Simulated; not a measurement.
# Na4Lu: from a guess to a relaxed structure, part 2 of 2

The task: take a trial cell of Na4Lu to zero force and stress.

DFT PBE, scalar-relativistic, plane waves, PAW. Earlier steps stand in the parts before.

**4. Final relaxation**

The end of the coarse run is made exact in the group found at a tolerance of 0.06 Å and reduced to its primitive cell.

Contents of input.yaml:

```yaml
crystal:
  lattice:
    - [6.0501534066, 0.0, 0.0]
    - [0.0, 6.0501534066, 0.0]
    - [0.0, 0.0, 6.0501534066]
  atoms:
    - { symbol: Na, position: [0.6910172592, 0.6910172592, 0.6910172592] }
    - { symbol: Na, position: [0.3089827408, 0.3089827408, 0.6910172592] }
    - { symbol: Na, position: [0.3089827408, 0.6910172592, 0.3089827408] }
    - { symbol: Na, position: [0.6910172592, 0.3089827408, 0.3089827408] }
    - { symbol: Lu, position: [0.0, 0.0, 0.0] }
basis:
  ecutwfc: 420
kpoints:
  mp_grid: { grid: [6, 6, 6] }
hamiltonian:
  xc: pbe
scf:
  occupations: { method: gaussian, width: 0.1 }
output:
  forces: true
  stress: true
  eigenvalues: true
  write_density: true
  write_potential: true
  elf: true
  volumetric_format: npy
relax:
  adjacent_minimum: "off"
  f_tol: 0.01
  max_steps: 80
  cell: { stress_tol: 0.05 }
```

On the command line:

```sh
dft run input.yaml --threads 1 --pin off --max-ram 2560MiB --backend cpu --events-out ev --progress --plain --runs-dir out
```

What it wrote (excerpt; [...] marks lines left out):

```text
Warning: RAYON_NUM_THREADS=1 ignored (pool sized by the plan → 1); use --threads N
[...]
Pseudopotentials: kind: paw
Pseudopotential: Na, paw, valence charge 9, recommended cutoff 420 eV (normal), Na.paw
Pseudopotential: Lu, paw, valence charge 25, recommended cutoff 420 eV (normal), Lu.paw
Functional definition: PBE
[...]
Crystal: 5 atoms, lattice volume = 221.462 Å³
Basis set: ecut = 420 eV, 4385 PW (Γ), exchange–correlation on 90×90×90 points (8 copies of the dense FFT grid, shifted against one another)
Bands: 37, of which v1, the nominal top of the filled ones, is band 31 counted from 1 (30 counted from 0)
Symmetry: 24 space group operations
Space group: P-43m (ITA 215), of the structure as read, at distance tolerance 6.1e-5 Å
k-points: 20 of 216 (time reversal used)
[...]
  atom   4  Na     0.00797098    -0.00797098    -0.00797098
  atom   5  Lu     0.00000000    -0.00000000     0.00000000
[...]
--- Stress (GPa, compression-positive) ---
        0.026104       0.000000       0.000000
        0.000000       0.026104      -0.000000
       -0.000000      -0.000000       0.026104
  P = ⅓ Tr σ = 0.0261 GPa (0.261 kbar)
--- Band table (eV; the first three rows and the last of 20) ---
[...]
--- Relaxed structure (1 steps of the walk, 1 accepted, 1 SCFs on fresh bases) ---
  F+E_penalty+E_count = -20674.69397924 eV   max|allowed force component| = 7.971e-3 eV/Å   (the final SCF, on the basis selected at the relaxed cell)
  cell:  # Å, volume = 221.4620 Å³
    - [6.0501534066, 0.0, 0.0]
    - [0.0, 6.0501534066, 0.0]
    - [0.0, 0.0, 6.0501534066]
  atoms:
    - { symbol: Na, position: [0.6910172592, 0.6910172592, 0.6910172592] }
    - { symbol: Na, position: [0.3089827408, 0.3089827408, 0.6910172592] }
    - { symbol: Na, position: [0.3089827408, 0.6910172592, 0.3089827408] }
    - { symbol: Na, position: [0.6910172592, 0.3089827408, 0.3089827408] }
    - { symbol: Lu, position: [0.0, 0.0, 0.0] }
```

It took 24 s on 1 thread of Intel Xeon Platinum 8223CL at 3.00GHz (Skylake/Cascade Lake), shared host; peak memory 0.51 GiB.

Relaxation path:

| step | E - E(step 1) (eV/cell) | largest force component (eV/Å) | pressure (GPa) | volume (Å³) |
| --- | --- | --- | --- | --- |
| 1 | 0.0000 | 0.0080 | 0.03 | 221.46 |
| 2 | 0.0000 | 0.0080 | 0.03 | 221.46 |

Step 1 is the start. Step 2 repeats the geometry before it on a plane-wave basis chosen anew for that cell, so its energy need not be comparable with the rows above.

|  | before | after | change |
| --- | --- | --- | --- |
| a (Å) | 6.050 | 6.050 | 0.0 % |
| b (Å) | 6.050 | 6.050 | 0.0 % |
| c (Å) | 6.050 | 6.050 | 0.0 % |
| volume (Å³/atom) | 44.29 | 44.29 | 0.0 % |
| shortest distance (Å) | 3.238 | 3.238 | 0.0 % |
| space group (0.01 Å) | P-43m | P-43m | same |

Forces and stress were held to the start's 24 operations: a distortion of lower symmetry was not tested.

Density in a lattice plane of the grid's cell (edges 6.05 and 6.05 Å, at 0.309 of the third edge), which holds Na.

Ten even steps from '0' (0.02 e/Å³) to '9' (17.80 e/Å³):
```
000000000000000000000000
000000000000000000000000
000000000000000000000000
000000000000000000000000
000000254200000000000000
000001599400000000000000
000000376300000000000000
000000011000000000000000
000000000000000000000000
000000000000000000000000
000000000000000000000000
000000000000000011000000
000000000000000367300000
000000000000000499510000
000000000000000245200000
000000000000000000000000
000000000000000000000000
000000000000000000000000
000000000000000000000000
000000000000000000000000
```
Columns run along the first of these edges and rows up along the second, over one cell in 24 and 20 even steps from the bottom left corner. Atoms in the plane (fractional): Na at (0.31, 0.69), Na at (0.69, 0.31).

ELF in the same plane.

Ten even steps from '0' (0.03) to '9' (0.59):
```
677876433345566556666666
778742000002455555555566
787310011000135554444556
774002688620024554444556
751017988971014655444456
641039845992015766544456
530028967981016876655555
541005899830047876555556
652000133100265321123556
654200000013431000000245
665532112356200133100025
565555567874003899850014
555555667861018976982003
665444566751029954893014
765444455641017988971015
765544445542002688620047
765544445553100011001378
766555555555420000024787
666666665566554333467877
666777766566666566777766
```
Columns run along the first of these edges and rows up along the second, over one cell in 24 and 20 even steps from the bottom left corner. Atoms in the plane (fractional): Na at (0.31, 0.69), Na at (0.69, 0.31).

Both are smooth fields of the valence electrons: close to the nuclei they are not physical.

The highest ELF values outside the cores: 0.80 between the atoms, 2.0 Å from Na.

**5. A further run, with the input changed**

input.yaml: that of step 4 with these lines changed.

```diff
@@ -19,14 +19,7 @@
   occupations: { method: gaussian, width: 0.1 }
+  max_iter: 60
 output:
   forces: true
+  eigenvalues: true
   stress: true
-  eigenvalues: true
-  write_density: true
-  write_potential: true
-  elf: true
-  volumetric_format: npy
-relax:
-  adjacent_minimum: "off"
-  f_tol: 0.01
-  max_steps: 80
-  cell: { stress_tol: 0.05 }
+ecutwfc: 60
```

On the command line:

```sh
dft run input.yaml --threads 1 --pin off --max-ram 2560MiB --backend cpu --events-out ev --progress --plain --runs-dir out
```

What it wrote:

```text
Error: YAML parse error: error: line 25 column 1: unknown field `ecutwfc`, expected one of crystal, accuracy, basis, kpoints, hamiltonian, magnetization, projection, total_charge, correlation, batch, efield, external_charges, scf, relax, neb, saddle, md, ramp, phonons, dielectric, real_time, elastic, magnetic_configurations, gw, evaluate, workflow, output, checkpoint, execution
  --> <input>:25:1
   |
23 |   eigenvalues: true
24 |   stress: true
25 | ecutwfc: 60
   | ^ unknown field `ecutwfc`, expected one of crystal, accuracy, basis, kpoints, hamiltonian, magnetization, projection, total_charge, correlation, batch, efield, external_charges, scf, relax, neb, saddle, md, ramp, phonons, dielectric, real_time, elastic, magnetic_configurations, gw, evaluate, workflow, output, checkpoint, execution
```

It took 0.03 s on 1 thread of Intel Xeon Platinum 8223CL at 3.00GHz (Skylake/Cascade Lake), shared host; peak memory 0.028 GiB.

**6. What went wrong**

The program refused the input before any cycle. It says: «line 25 column 1: unknown field `ecutwfc`, expected one of crystal, accuracy, basis, kpoints, hamiltonian, magnetization, ...»

The suspect setting: ecutwfc is 60. A setting was typed under another program's name, or in the wrong section.

The cure: delete ecutwfc.

**7. Summary of results**

The summary covers parts 1 to 2. Changes of volume or cell count from the first structure of part 1.

| quantity | value |
| --- | --- |
| symmetry at the end (tolerance 0.05 Å) | space group P-43m (No. 215) |
| conventional cell | a = 6.050 Å, b = 6.050 Å, c = 6.050 Å, α = 90.00°, β = 90.00°, γ = 90.00° |
| volume | 44.29 Å³/atom |
| energy over the elements | +0.68 eV/atom |
| gap on the mesh | none (metal) |

**Reading.** The space group P-43m (No. 215) is kept, and the volume per atom grows by 99.5 % from the first guess. The formation energy is positive, so the separate elements lie lower. No finished test with a distortion of lower symmetry is shown, so the end may be a saddle point. Spin-orbit coupling is left out for Lu.
